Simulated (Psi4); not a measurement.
# TPSSh/def2-TZVPP run of CH3K (SMILES [CH3][K])

Aim: the vertical singlet–triplet gap of CH3K at TPSSh/def2-TZVPP, from 2 runs. 

The results are computed with Psi4 1.11.

3 further runs of the same task are left out: 3 set aside as unsound or not needed.

## 1. The system as given

CH3K has 5 atoms, charge 0, and is taken as a singlet. As SMILES, `[CH3][K]`. Geometry: relaxed at PBE0-D4/def2-TZVP.

Bond lengths: C1–K2 2.676 Å, C1–H3 1.098 Å, C1–H4 1.098 Å, C1–H5 1.098 Å. Angles: K2–C1–H3 111.7°, K2–C1–H4 111.7°, K2–C1–H5 111.7°, H3–C1–H4 107.2°, H3–C1–H5 107.2°, H4–C1–H5 107.2°.

## 2. A single-point energy at TPSSh/def2-TZVPP

Input file input.dat:

```
memory 1600 MB

molecule system {
  0 1
  C     -0.241700     0.077100    -0.123300
  K      2.067700    -0.765900     0.932700
  H     -1.091400    -0.130700     0.540300
  H     -0.452400    -0.413600    -1.082700
  H     -0.232300     1.159400    -0.308300
  units angstrom
  symmetry c1
  no_reorient
  no_com
}

set {
  basis def2-TZVPP
  puream true
  e_convergence 1e-09
  d_convergence 1e-08
  scf_type pk
  dft_radial_points 99
  dft_spherical_points 590
}

e_tot, wfn = energy('tpssh', return_wfn=True)
oeprop(wfn, 'LOWDIN_CHARGES', 'WIBERG_LOWDIN_INDICES', 'DIPOLE', title='TPSSH')
```

Run with:

```sh
$ psi4 input.dat output.dat -n 1
```

output.dat:

```text
[...]
  Running in c1 symmetry.
[...]
  Nuclear repulsion =   41.411913096488476
[...]
  Multiplicity = 1
[...]
  Nalpha       = 14
  Nbeta        = 14
[...]
    Number of basis functions: 106
[...]
   @RKS iter   1:  -639.36881825335627   -1.11900e-01   8.66226e-03 DIIS/ADIIS
[...]
   @RKS iter  11:  -639.82565176955143   -6.25278e-12   6.52390e-09 DIIS
[...]
    Orbital Energies [Eh]
    ---------------------
    Doubly Occupied:
       1A   -129.602437     2A    -13.091950     3A    -10.417257
       4A    -10.417257     5A    -10.416763     6A     -9.995759
       7A     -1.332984     8A     -0.708634     9A     -0.708633
      10A     -0.700966    11A     -0.551691    12A     -0.281428
      13A     -0.281411    14A     -0.118965
[...]
  @RKS Final Energy:  -639.82565176955143
   => Energetics <=
    Nuclear Repulsion Energy =             41.4119130964884761
    One-Electron Energy =                -960.5985217164698042
    Two-Electron Energy =                 315.5166916890124753
    DFT Exchange-Correlation Energy =     -36.1557348385826174
    Empirical Dispersion Energy =           0.0000000000000000
    VV10 Nonlocal Energy =                  0.0000000000000000
    Total Energy =                       -639.8256517695514276
[...]
 Multipole Moments:
 ------------------------------------------------------------------------------------
     Multipole            Electronic (a.u.)      Nuclear  (a.u.)        Total (a.u.)
 ------------------------------------------------------------------------------------
 L = 1.  Multiply by 2.5417464519 to convert [e a0] to [Debye]
 Dipole X            :        -65.6914534           68.1435241            2.4520706
 Dipole Y            :         24.5678624          -25.4629257           -0.8950633
 Dipole Z            :        -29.3615970           30.4827942            1.1211972
 Magnitude           :                                                    2.8409280
[...]
```

Run time: 30 s. Hardware: 1 thread of AMD EPYC 9R45 (Zen 5), shared host; peak memory 0.66 GiB.

## 3. The triplet: energy and gradient at UTPSSh/def2-TZVPP

Input file ch3k.xyz:

```xyz
5
CH3K
C     -0.241700     0.077100    -0.123300
K      2.067700    -0.765900     0.932700
H     -1.091400    -0.130700     0.540300
H     -0.452400    -0.413600    -1.082700
H     -0.232300     1.159400    -0.308300
```

Input file run.py:

```python
import psi4

psi4.set_memory('1600 MB')
psi4.set_num_threads(1)
psi4.core.set_output_file('psi4.out', False)

with open('ch3k.xyz') as f:
    atoms = ''.join(f.readlines()[2:])
mol = psi4.geometry('0 3\n' + atoms + 'symmetry c1')

options = {'reference': 'uks', 'puream': True, 'e_convergence': 1e-09, 'd_convergence': 1e-08, 'scf_type': 'pk', 'dft_radial_points': 99, 'dft_spherical_points': 590, 'maxiter': 200}
psi4.set_options(options)

energy_value, wavefunction = psi4.gradient("tpssh/def2-TZVPP", return_wfn=True)
psi4.oeprop(wavefunction, "MAYER_INDICES", "QUADRUPOLE", "LOWDIN_CHARGES")
print('gradient / Eh bohr^-1')
print(energy_value.np.round(6))
print(f'energy = {wavefunction.energy():.10f} Eh')
```

Run with:

```sh
$ python run.py
```

psi4.out:

```text
[...]
  Running in c1 symmetry.
[...]
  Nuclear repulsion =   41.411913096488483
[...]
  Multiplicity = 3
[...]
  Nalpha       = 15
  Nbeta        = 13
[...]
    Number of basis functions: 106
[...]
   @UKS iter   1:  -639.56051680582868   -3.05193e-01   5.41638e-03 DIIS/ADIIS
[...]
   @UKS iter  11:  -639.75788771138627   -4.30873e-11   7.39379e-09 DIIS
[...]
   @S^2 Observed:                2.003627977E+00
[...]
    Orbital Energies [Eh]
    ---------------------
    Alpha Occupied:
       1A   -129.620780     2A    -13.111237     3A    -10.436289
       4A    -10.436289     5A    -10.436280     6A    -10.171608
       7A     -1.354298     8A     -0.739408     9A     -0.726208
      10A     -0.726208    11A     -0.706450    12A     -0.425318
      13A     -0.425300    14A     -0.314689    15A     -0.085108
    Alpha Virtual:
      16A     -0.016396    17A     -0.016393    18A     -0.007608
      19A      0.022481    20A      0.039388    21A      0.039391
      22A      0.053514    23A      0.053518    24A      0.056930
      25A      0.092094    26A      0.092101    27A      0.165994
[...]
  @UKS Final Energy:  -639.75788771138627
   => Energetics <=
    Nuclear Repulsion Energy =             41.4119130964884832
    One-Electron Energy =                -958.8361662520890150
    Two-Electron Energy =                 313.7347170006863166
    DFT Exchange-Correlation Energy =     -36.0683515564721162
    Empirical Dispersion Energy =           0.0000000000000000
    VV10 Nonlocal Energy =                  0.0000000000000000
    Total Energy =                       -639.7578877113863882
[...]
  -Total Gradient:
     Atom            X                  Y                   Z
    ------   -----------------  -----------------  -----------------
       1        0.060553573511    -0.022137775818     0.027725318744
       2       -0.012199838934     0.004453814189    -0.005578069641
       3       -0.013679894215     0.007521637265    -0.011387927190
       4       -0.016800470711     0.008893114108    -0.003496958149
       5       -0.017867790538     0.001267558766    -0.007260018364
[...]
 Multipole Moments:
 ------------------------------------------------------------------------------------
     Multipole            Electronic (a.u.)      Nuclear  (a.u.)        Total (a.u.)
 ------------------------------------------------------------------------------------
 L = 1.  Multiply by 2.5417464519 to convert [e a0] to [Debye]
 Dipole X            :          5.0853202           -6.2207141           -1.1353940
 Dipole Y            :         -1.8562265            2.2708851            0.4146586
 Dipole Z            :          2.3256296           -2.8446905           -0.5190609
 Magnitude           :                                                    1.3154792
 L = 2.  Multiply by 1.3450342976 to convert [e a0^2] to [Debye ang]
 Quadrupole XX       :       -154.7982358          132.0560581          -22.7421776
 Quadrupole XY       :         45.7670622          -46.1700649           -0.4030028
[...]
```

Standard output:

```text
gradient / Eh bohr^-1
[[ 0.060554 -0.022138  0.027725]
 [-0.0122    0.004454 -0.005578]
 [-0.01368   0.007522 -0.011388]
 [-0.0168    0.008893 -0.003497]
 [-0.017868  0.001268 -0.00726 ]]
energy = -639.7578877114 Eh
```

Run time: 64 s. Hardware: 1 thread of AMD EPYC 9R45 (Zen 5), shared host; peak memory 0.66 GiB.

## 4. Results

Level: TPSSh/def2-TZVPP.

```
                                        quantity          value
                           singlet: total energy  -639.82565 Eh
                          singlet: dipole moment         7.22 D
                            singlet: HOMO energy       -3.24 eV
                            singlet: LUMO energy       -1.28 eV
                          singlet: HOMO–LUMO gap        1.96 eV
                           triplet: total energy  -639.75789 Eh
                          triplet: dipole moment         3.34 D
     triplet: HOMO energy (highest over α and β)       -2.32 eV
                                   triplet: ⟨S²⟩          2.004
               triplet: largest force on an atom     3.609 eV/Å
vertical energy of the triplet above the singlet       1.844 eV
```

At this shape the triplet lies 1.84 eV (178 kJ/mol) above the singlet.
